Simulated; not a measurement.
# Be4C: a trial structure relaxed, part 2 of 2

The task: take a trial cell of Be4C to zero force and stress.

DFT PBE, scalar-relativistic, plane waves, PAW. Earlier steps stand in the parts before.

### 5 Spin check on a coarse mesh

File input.yaml:

```yaml
crystal:
  lattice:
    - [3.0747646541, 0.0, 0.0]
    - [0.0, 3.0747646541, 0.0]
    - [0.0, 0.0, 4.314865364]
  atoms:
    - { symbol: Be, position: [0.5, 0.0, 0.2502638123] }
    - { symbol: Be, position: [0.0, 0.5, 0.7497361877] }
    - { symbol: Be, position: [0.5, 0.0, 0.7497361877] }
    - { symbol: Be, position: [0.0, 0.5, 0.2502638123] }
    - { symbol: C, position: [0.0, 0.0, 0.0], spin: 1.0 }
basis:
  ecutwfc: 420
kpoints:
  mp_grid: { grid: [6, 6, 4] }
hamiltonian:
  xc: pbe
scf:
  occupations: { method: gaussian, width: 0.1 }
  lower_state_search: "off"
output:
  forces: true
  stress: true
  eigenvalues: true
  populations: true
magnetization:
  spin_polarized: true
```

The run is started by

```console
dft run input.yaml --threads 1 --pin off --max-ram 2048MiB --backend cpu --events-out ev --progress --plain --runs-dir out
```

What it wrote (excerpt; [...] marks lines left out):

```text
[...]
SCF converged after 17 iterations
Magnetization: 0.0000 μB (6.0000 up, 6.0000 down)
Absolute magnetization: 0.0000 μB (∫|ρ↑−ρ↓|, with the PAW one-centre terms)
Spin contamination: 0.0000 ħ² per cell (⟨S²⟩ above its minimum at these occupations)
Per-site moments (μB) at R_I (Å): [(2.55000391733611e-7, 0.7749765733206597), (2.550003917084718e-7, 0.7749765733206597), (2.5500039173297343e-7, 0.7749765733206597), (2.550003917108275e-7, 0.7749765733206597), (7.625363435700549e-7, 0.7749765733206597)]
Free energy (F): -619.926432 eV
[...]
E sigma→0 (E₀):  -619.921455 eV
Entropy (-TS):   -0.009954 eV (-1.991 meV/atom)
Fermi energy:    8.188203 eV
[...]
--- Forces (eV/Å), atoms counted from 1 ---
  atom   1  Be     0.00000000     0.00000000     0.00584594
  atom   2  Be     0.00000000     0.00000000    -0.00584594
  atom   3  Be     0.00000000     0.00000000    -0.00584594
  atom   4  Be     0.00000000     0.00000000     0.00584594
  atom   5  C     -0.00000000    -0.00000000     0.00000000
[...]
--- Stress (GPa, compression-positive) ---
        0.125284       0.000000       0.000000
        0.000000       0.125284       0.000000
        0.000000       0.000000       0.165136
  P = ⅓ Tr σ = 0.1386 GPa (1.386 kbar)
--- Band table (eV; the first three rows and the last of 60) ---
  k-point 0 ↑: bands = ["-6.7048", "1.3823", "2.0720", "3.7097", "3.7097", "9.7063", "11.7284", "12.3064", "12.3064", "13.3849", "13.6511", "13.6511"]
[...]
--- Löwdin populations: 5 sites ---
  site symbol       q [e]    m [muB]
     0     Be      0.9393     0.0000
     1     Be      0.9393     0.0000
     2     Be      0.9393     0.0000
     3     Be      0.9393     0.0000
     4      C      6.2912     0.0000
  spilling = 0.162650 (of n_electrons = 12.000000)
```

Run time: 4.1 s. Hardware: 1 thread of Arm Neoverse V2, shared host; peak memory 0.28 GiB.

Site by site:

```csv
atom,Löwdin electrons
Be1,0.94
Be2,0.94
Be3,0.94
Be4,0.94
C5,6.29
```

The Löwdin counts miss 1.95 of the 12 electrons, which the atomic orbitals do not span, so they are no charges.

The same cell is solved with trial moments on C. The largest site moment that stays is 0.00 μB and the cell's total 0.00 μB. The workflow keeps spin only above 0.25 μB on a site, so the next run goes without spin.

### 6 Relaxation on the finer mesh

The end of the coarse run is made exact in the group found at a tolerance of 0.06 Å and reduced to its primitive cell.

File input.yaml:

```yaml
crystal:
  lattice:
    - [3.0747646541, 0.0, 0.0]
    - [0.0, 3.0747646541, 0.0]
    - [0.0, 0.0, 4.314865364]
  atoms:
    - { symbol: Be, position: [0.5, 0.0, 0.2502638123] }
    - { symbol: Be, position: [0.0, 0.5, 0.7497361877] }
    - { symbol: Be, position: [0.5, 0.0, 0.7497361877] }
    - { symbol: Be, position: [0.0, 0.5, 0.2502638123] }
    - { symbol: C, position: [0.0, 0.0, 0.0] }
basis:
  ecutwfc: 420
kpoints:
  mp_grid: { grid: [12, 12, 10] }
hamiltonian:
  xc: pbe
scf:
  occupations: { method: gaussian, width: 0.1 }
output:
  forces: true
  stress: true
  eigenvalues: true
relax:
  adjacent_minimum: "off"
  f_tol: 0.01
  max_steps: 80
  cell: { stress_tol: 0.05 }
```

The run is started by

```console
dft run input.yaml --threads 1 --pin off --max-ram 2048MiB --backend cpu --events-out ev --progress --plain --runs-dir out
```

What it wrote (excerpt; [...] marks lines left out):

```text
Warning: RAYON_NUM_THREADS=1 ignored (pool sized by the plan → 1); use --threads N
[...]
Pseudopotentials: kind: paw
Pseudopotential: Be, paw, valence charge 2, recommended cutoff 420 eV (normal), Be.paw
Pseudopotential: C, paw, valence charge 4, recommended cutoff 420 eV (normal), C.paw
Functional definition: PBE
[...]
Crystal: 5 atoms, lattice volume = 40.794 Å³
Basis set: ecut = 420 eV, 799 PW (Γ), exchange–correlation on 48×48×60 points (8 copies of the dense FFT grid, shifted against one another)
Bands: 11, of which v1, the nominal top of the filled ones, is band 6 counted from 1 (5 counted from 0)
Symmetry: 16 space group operations
Space group: P4/mmm (ITA 123), of the structure as read, at distance tolerance 3.4e-5 Å
k-points: 168 of 1440
[...]
SCF iter   1: F=—  HF=-619.915068 eV  |F-HF|=—  |Δ(HF+E_count)|=         —  Δρ=1.12e-2  dr2=1.18e-1  ethr=1.77e-3  ⟨swp⟩=5.0  Hψ=12349  notcnv=0
[...]
        0.000849       0.000000      -0.000000
        0.000000       0.000849      -0.000000
       -0.000000      -0.000000      -0.000848
  P = ⅓ Tr σ = 0.0003 GPa (0.003 kbar)
--- Band table (eV; the first three rows and the last of 168) ---
  k-point 0: bands = ["-6.7034", "1.4100", "2.1376", "3.6465", "3.6465", "9.6109", "11.6098", "12.3282", "12.3282", "13.4411", "13.6019"]
[...]
--- Relaxed structure (3 steps of the walk, 3 accepted, 1 SCFs on fresh bases) ---
  F+E_penalty+E_count = -619.88414227 eV   max|allowed force component| = 7.027e-3 eV/Å   (the final SCF, on the basis selected at the relaxed cell)
  cell:  # Å, volume = 40.8752 Å³
    - [3.0852638128180887, 0.0, 0.0]
    - [0.0, 3.0852638128180887, 0.0]
    - [0.0, 0.0, 4.294136125513428]
  atoms:
    - { symbol: Be, position: [0.5, 0.0, 0.25021371036929246] }
    - { symbol: Be, position: [1.5903839966743932e-37, 0.5, 0.7497862896307076] }
    - { symbol: Be, position: [0.5, 0.0, 0.7497862896307076] }
    - { symbol: Be, position: [1.5903839966743932e-37, 0.5, 0.25021371036929246] }
    - { symbol: C, position: [3.425442454375616e-37, 0.0, 0.0] }
```

It took 18 s on 1 thread of Arm Neoverse V2, shared host; peak memory 0.35 GiB.

Step by step:

| step | E - E(step 1) (eV/cell) | largest force component (eV/Å) | pressure (GPa) | volume (Å³) |
| --- | --- | --- | --- | --- |
| 1 | 0.0000 | 0.0208 | 0.28 | 40.79 |
| 2 | -0.0005 | 0.0023 | 0.09 | 40.86 |
| 3 | -0.0008 | 0.0072 | 0.00 | 40.88 |
| 4 | -0.0009 | 0.0070 | 0.00 | 40.88 |

Step 1 is the start. Step 4 repeats the geometry before it on a plane-wave basis chosen anew for that cell, so its energy need not be comparable with the rows above.

|  | before | after | change |
| --- | --- | --- | --- |
| a (Å) | 3.075 | 3.085 | +0.3 % |
| b (Å) | 3.075 | 3.085 | +0.3 % |
| c (Å) | 4.315 | 4.294 | -0.5 % |
| volume (Å³/atom) | 8.16 | 8.18 | +0.2 % |
| shortest distance (Å) | 1.879 | 1.880 | +0.1 % |
| space group (0.01 Å) | P4/mmm | P4/mmm | same |

Forces and stress were held to the start's 16 operations: a distortion of lower symmetry was not tested.

### 7 Summary of results

This closing draws on all 2 parts. Changes of volume or cell count from the first structure of part 1.

| quantity | value |
| --- | --- |
| symmetry at the end (tolerance 0.05 Å) | space group P4/mmm (No. 123) |
| conventional cell | a = 3.085 Å, b = 3.085 Å, c = 4.294 Å, α = 90.00°, β = 90.00°, γ = 90.00° |
| volume | 8.18 Å³/atom |
| energy over the elements | +0.42 eV/atom |
| gap on the mesh | none (metal) |

**Reading.** The space group P4/mmm (No. 123) is kept, and the volume per atom grows by 7.2 % from the first guess. The formation energy is positive, so the separate elements lie lower. No finished test with a distortion of lower symmetry is shown, so the end may be a saddle point. Other magnetic orders were not searched.
